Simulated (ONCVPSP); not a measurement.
# An ONCV potential for hydrogen, from input to tests

Do these settings give a usable potential? It is generated, then checked for transferability, scattering, ghosts and hardness.

The numbers are computed with ONCVPSP 4.0.1 (LDA (Perdew-Wang 92), scalar-relativistic, spin-unpolarised reference atom).

## Step 1: Settings

The settings as typed:

```json
{
  "element": "hydrogen (H, Z = 1)",
  "type": "optimised norm-conserving Vanderbilt (ONCV)",
  "frozen core": "none",
  "valence charge": "1",
  "reference configuration": "1s1",
  "partial waves": "1s: rc 0.80 bohr, ncon 4, nbas 8, qcut 7 1/bohr, 2 projectors, debl 3.3 Ha; p scattering state at 0.29 Ha: rc 0.85 bohr, ncon 5, nbas 9, qcut 8.3 1/bohr, 2 projectors, debl 1.8 Ha",
  "local potential": "polynomial inside 0.55 bohr (lpopt 5, dvloc0 1 Ha)",
  "core correction": "not asked for"
}
```

The outer shells as boxes (Hund's rule for the drawing; the calculation is spin-unpolarised):

```
1s [↑ ]
```

The nodes and maxima of the atom's own shells, from an earlier all-electron run, set the scale for the radii.

All-electron outer shells of the reference configuration (LDA (PZ), scalar-relativistic, ld1.x):

```json
{"shell": "1s", "level (eV)": "-6.36", "outermost node (bohr)": "–", "outermost maximum (bohr)": "1.05"}
```

## Step 2: Generating the potential

File H.dat:

```
# ATOM AND REFERENCE CONFIGURATION
# atsym  z   nc   nv     iexc    psfile
  H 1.00    0    1  -001012      upf
#
#   n    l    f
    1    0    1.00
#
# PSEUDOPOTENTIAL AND OPTIMIZATION
# lmax
    1
#
#   l,   rc,      ep,       ncon, nbas, qcut
    0    0.80    0.00    4    8    7.00
    1    0.85    0.29    5    9    8.30
#
# LOCAL POTENTIAL
# lloc, lpopt,  rc(5),   dvloc0
    4    5    0.55    1.00
#
# VANDERBILT-KLEINMAN-BYLANDER PROJECTORs
# l, nproj, debl
    0    2    3.30
    1    2    1.80
#
# MODEL CORE CHARGE
# icmod, fcfact, rcfact
    0    0.00    0.00
#
# LOG DERIVATIVE ANALYSIS
# epsh1, epsh2, depsh
   -2.00    5.00    0.02
#
# OUTPUT GRID
# rlmax, drl
    6.00    0.01
#
# TEST CONFIGURATIONS
# ncnf
    1
# nvcnf
#   n    l    f
    1
    1    0    0.50
#
```

Run with:

```console
$ oncvpsp.x < H.dat > H.out
```

The output, H.out (without the consistency checks and plot data):

```text
ONCVPSP  (Optimized Norm-Conservinng Vanderbilt PSeudopotential)
scalar-relativistic version 4.0.1

#   n    l    f        energy (Ha)
    1    0    1.00    -2.3345876E-01

Reference configufation results
  iterations    20
  all-electron total energy (Ha)   -4.45672080D-01

Begin loop to  construct optimized pseudo wave functions
and semi-local pseudopoentials for all angular momenta

   Wellstate for l =  0  n =  3
     eigenvalue =   3.0665
     asymptotic potential =   3.5665
     half-point radius =  2.5869

Calculating optimized projector #   1

 for l=   0

    Fraction of norm inside rc  0.188645
    Optimizing pswf for qcut=   6.98 a_B^-1,  ecut=  24.39 Ha
    Residual kinetic energy error=  5.32D-04 Ha

    Energy error per electron        Cutoff
         Ha          eV             Ha
         0.01000     0.27211        9.24
         0.00100     0.02721       20.85
         0.00010     0.00272       74.71
         0.00001     0.00027      251.35

Calculating optimized projector #   2

 for l=   0

    Fraction of norm inside rc  0.084641
    Optimizing pswf for qcut=   6.98 a_B^-1,  ecut=  24.39 Ha
    Residual kinetic energy error=  1.18D-03 Ha

    Energy error per electron        Cutoff
         Ha          eV             Ha
         0.01000     0.27211       12.92
         0.00100     0.02721       25.34
         0.00010     0.00272       39.73
         0.00001     0.00027      140.45

   Wellstate for l =  1  n =  2
     eigenvalue =   0.2900
     asymptotic potential =   0.7900
     half-point radius =  4.4754

   Wellstate for l =  1  n =  3
     eigenvalue =   2.0900
     asymptotic potential =   2.5900
     half-point radius =  2.7693

Calculating optimized projector #   1

 for l=   1

    Fraction of norm inside rc  0.008532
    Optimizing pswf for qcut=   8.30 a_B^-1,  ecut=  34.42 Ha
    Residual kinetic energy error=  1.28D-06 Ha

    Energy error per electron        Cutoff
         Ha          eV             Ha
         0.01000     0.27211        1.52
         0.00100     0.02721        3.85
         0.00010     0.00272       10.05
         0.00001     0.00027       21.65

Calculating optimized projector #   2

 for l=   1

    Fraction of norm inside rc  0.052768
    Optimizing pswf for qcut=   8.30 a_B^-1,  ecut=  34.42 Ha
    Residual kinetic energy error=  1.37D-05 Ha

    Energy error per electron        Cutoff
         Ha          eV             Ha
         0.01000     0.27211        5.49
         0.00100     0.02721       10.60
         0.00010     0.00272       22.74
         0.00001     0.00027       36.28

Construct Vanderbilt / Kleinmman-Bylander projectors

B matrix Hermiticity error, ll=   0
   1   2   -6.1968E-05

  Orthonormal projector coefficients -4.7971E+00 -1.4089E+00

B matrix Hermiticity error, ll=   1
   1   2    4.1503E-06

  Orthonormal projector coefficients -2.3547E+01 -4.3036E-01

Pseudoatom total energy   -0.445592

Diagnostic tests using Vanderbilt-Kleinman-Bylander pseudopotentials
  1 or more projectors used as specified by nproj input data

   l    rcore       rmatch      e in        delta e   norm test  slope test

   0   0.8037126   0.8281151  -0.2334588  -0.0000031   1.0000072   1.0000062
   0   0.8037126   0.8281151   3.0665412  -0.0000002   1.0001087   1.0001087

   1   0.8532584   0.8791652   0.2900000  -0.0000362   1.0000457   1.0000457
   1   0.8532584   0.8791652   2.0900000  -0.0000248   1.0000665   1.0000665

 Testing for bound ghosts
   n   l    E NL Schr. Eq   E Basis Diag.   E Cutoff

   1   0       -0.233462       -0.012535    403.03

 Testing for highly-localized positive-energy ghosts
       l    <radius>/rc     E Basis Diag.   E Cutoff

Test configuration 0

   n   l     f        eae           eps        diff
   1   0  1.0000   -0.23345876   -0.23346190   -3.14D-06

    Total energies and differences
      AE_ref= -4.45672080D-01  AE_tst= -4.45672080D-01  dif=  0.00D+00
      PS_ref= -4.45592236D-01  PS_tst= -4.45592236D-01  dif= -1.67D-16
      PSP excitation error=  1.67D-16

Test configuration 1

   n   l     f        eae           eps        diff
   1   0  0.5000   -0.45310618   -0.45303326    7.29D-05

    Total energies and differences
      AE_ref= -4.45672080D-01  AE_tst= -2.75090234D-01  dif=  1.71D-01
      PS_ref= -4.45592236D-01  PS_tst= -2.75023373D-01  dif=  1.71D-01
      PSP excitation error=  1.30D-05
```

Wall time 4.1 s (1 thread of Intel Xeon Platinum 8259CL at 2.50GHz, shared host).

All-electron and pseudo partial waves u(r) = r·R(r), from the program's wave files:

```
r (bohr)   1s AE   1s PS
   0.042  0.0746  0.0625
   0.085  0.1445  0.1259
   0.128  0.2085  0.1881
   0.170  0.2655  0.2466
   0.212  0.3175  0.3019
   0.255  0.3659  0.3545
   0.298  0.4096  0.4027
   0.340  0.4482  0.4459
   0.382  0.4830  0.4851
   0.425  0.5149  0.5209
   0.467  0.5428  0.5513
   0.510  0.5681  0.5773
   0.552  0.5900  0.5981
   0.595  0.6097  0.6154
   0.638  0.6269  0.6299
   0.680  0.6413  0.6425
   0.722  0.6537  0.6540
   0.765  0.6644  0.6644
   0.807  0.6730  0.6730
   0.850  0.6801  0.6801
   0.892  0.6855  0.6855
   0.935  0.6896  0.6896
   0.977  0.6923  0.6923
   1.020  0.6938  0.6938
   1.062  0.6942  0.6942
   1.105  0.6936  0.6936
```

## Step 3: Transferability, from the output's test configurations

The tests as a table, with energies relative to 1s1.

| valence configuration | charge | ΔE all-electron (eV) | error AE − PS (meV) |
| --- | --- | --- | --- |
| 1s0.5 | +0.5 | 4.642 | +0.4 |

## Step 4: Does it scatter like the atom?

Taken from the files of the generation run. The phase is arctan(r·R′/R) of the radial function R, unwrapped, with energies in Ha. A pole is an energy at which the radial function vanishes at the test radius. The pseudo phase is shifted by a multiple of π to meet the all-electron one at the reference energy. Levels narrower than the energy grid can be missing from the poles. The last column is the largest difference on the grid between −0.5 and +0.5 Ha.

| channel | radius (bohr) | reference (Ha) | poles AE | poles PS | window around the reference with phases within 0.05 rad (Ha) | largest difference near zero (rad) |
| --- | --- | --- | --- | --- | --- | --- |
| s | 0.81 | -0.23 | 4.64 | 4.64 | the whole range | 0.000 |
| p | 0.86 | 0.29 | none | none | the whole range | 0.000 |

Phases (rad) along the scan:

```
E (Ha)    p AE    p PS    s AE    s PS
 -1.98   0.895   0.895   0.179   0.179
 -1.62   0.852   0.852   0.013   0.013
 -1.26   0.803   0.803  -0.166  -0.166
 -0.90   0.747   0.747  -0.350  -0.350
 -0.54   0.682   0.682  -0.527  -0.527
 -0.18   0.606   0.606  -0.688  -0.688
  0.18   0.519   0.519  -0.828  -0.828
  0.54   0.417   0.417  -0.948  -0.948
  0.90   0.301   0.301  -1.050  -1.050
  1.26   0.171   0.171  -1.136  -1.136
  1.62   0.028   0.028  -1.210  -1.210
  1.98  -0.123  -0.123  -1.273  -1.273
  2.34  -0.275  -0.275  -1.328  -1.328
  2.70  -0.423  -0.423  -1.376  -1.376
  3.06  -0.560  -0.560  -1.419  -1.419
  3.42  -0.684  -0.684  -1.458  -1.458
  3.78  -0.793  -0.793  -1.494  -1.494
  4.14  -0.888  -0.888  -1.527  -1.527
  4.50  -0.970  -0.970  -1.559  -1.559
  4.86  -1.041  -1.041  -1.589  -1.589
```

## Step 5: Convergence and ghost test

From the same output: the cutoffs (Ha) at which the residual kinetic energy of the hardest occupied pseudo-wave falls to 1 and 0.1 mHa per electron are 21 Ha and 75 Ha.

The program's own ghost test: no bound ghost flagged; no localised positive-energy state flagged.

Cutoff (Ha) at which the first wave of each channel reaches a given error (Ha per electron):

```
  error      s     p
1.0e-02    9.2   1.5
3.2e-03   14.9   2.3
1.0e-03   20.8   3.8
3.2e-04   28.0   6.4
1.0e-04   74.7  10.1
3.2e-05  216.2  15.1
1.0e-05  251.4  21.6
```

## Step 6: Results

| quantity | value |
| --- | --- |
| cutoffs for 1 and 0.1 mHa per electron, occupied waves | 21 Ha and 75 Ha |
| bound ghosts | none found |
| GHOST(+) flags | none at low energy |
| largest test error (AE − PS) | +0.4 meV, for 1s0.5 |
| largest phase difference near zero energy, channels read | 0.000 rad |

**Reading.** The worst unpolarised test, 1s0.5, is off by 0.4 meV on 4.6 eV; by total energies transferability rates as very good. By its cutoff, 21 Ha for the looser tolerance, it is of middling hardness. The tighter tolerance needs 75 Ha, and converged work needs a cutoff nearer that. No bound ghost shows below the valence levels. Near zero energy the phases of the channels with partial waves agree within 0.001 rad. All of this concerns the isolated atom, not yet a solid.
